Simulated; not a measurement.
# Li2Se: the cost of one run

Method: DFT r2SCAN, scalar-relativistic, plane waves, PAW.

2 further runs of the same task are left out: 2 that didn't finish.

## 1. The starting structure

It takes space group Fm-3m (No. 225, cubic). The conventional cell has a = 6.005 Å, b = 6.005 Å, c = 6.005 Å, α = 90.00°, β = 90.00°, γ = 90.00°. Around Li (site symmetry -43m) lie 4 Se at 2.60 Å. Se (site symmetry m-3m) is surrounded by 8 Li at 2.60 Å.

Structure file:

```xyz
3
Lattice="0.0000 3.0025 3.0025 3.0025 0.0000 3.0025 3.0025 3.0025 0.0000" Properties=species:S:1:pos:R:3 pbc="T T T"
Li    1.5012    1.5012    1.5012
Li    4.5038    4.5038    4.5038
Se    0.0000    0.0000    0.0000
```

No relaxation comes first: the listed cell is the starting point.

## 2. Zero of energy

Reference values: F = -5892.6817 eV; pressure -0.34 GPa; largest force 0.000 eV/Å; gap on the mesh 3.48 eV. It was computed beforehand with the settings of the runs below.

## 3. Setting up a sublattice displacement scan

Every Li atom is moved by x along the Cartesian unit vector (-0.577, -0.577, -0.577); the cell and all other atoms stay fixed. Forces below are components along that vector, summed over the moved atoms.

## 4. At x = -0.200 Å

The input, input.yaml:

```yaml
crystal:
  lattice:
    - [0.0, 3.0025, 3.0025]
    - [3.0025, 0.0, 3.0025]
    - [3.0025, 3.0025, 0.0]
  atoms:
    - { symbol: Li, position: [0.2692289848, 0.2692289848, 0.2692289848] }
    - { symbol: Li, position: [0.7692289848, 0.7692289848, 0.7692289848] }
    - { symbol: Se, position: [0.0, 0.0, 0.0] }
basis:
  ecutwfc: 500
kpoints:
  mp_grid: { grid: [8, 8, 8] }
hamiltonian:
  xc: r2scan
scf:
  occupations: { method: gaussian, width: 0.05 }
output:
  forces: true
  stress: true
  eigenvalues: true
```

On the command line:

```console
$ dft run input.yaml --threads 1 --pin off --max-ram 1228MiB --backend cpu --events-out ev --progress --plain --runs-dir out
```

Q: Estimate wall time and peak memory on 1 thread of Arm Neoverse N1, shared host.

About 21 s, with a peak of 0.49 GiB.
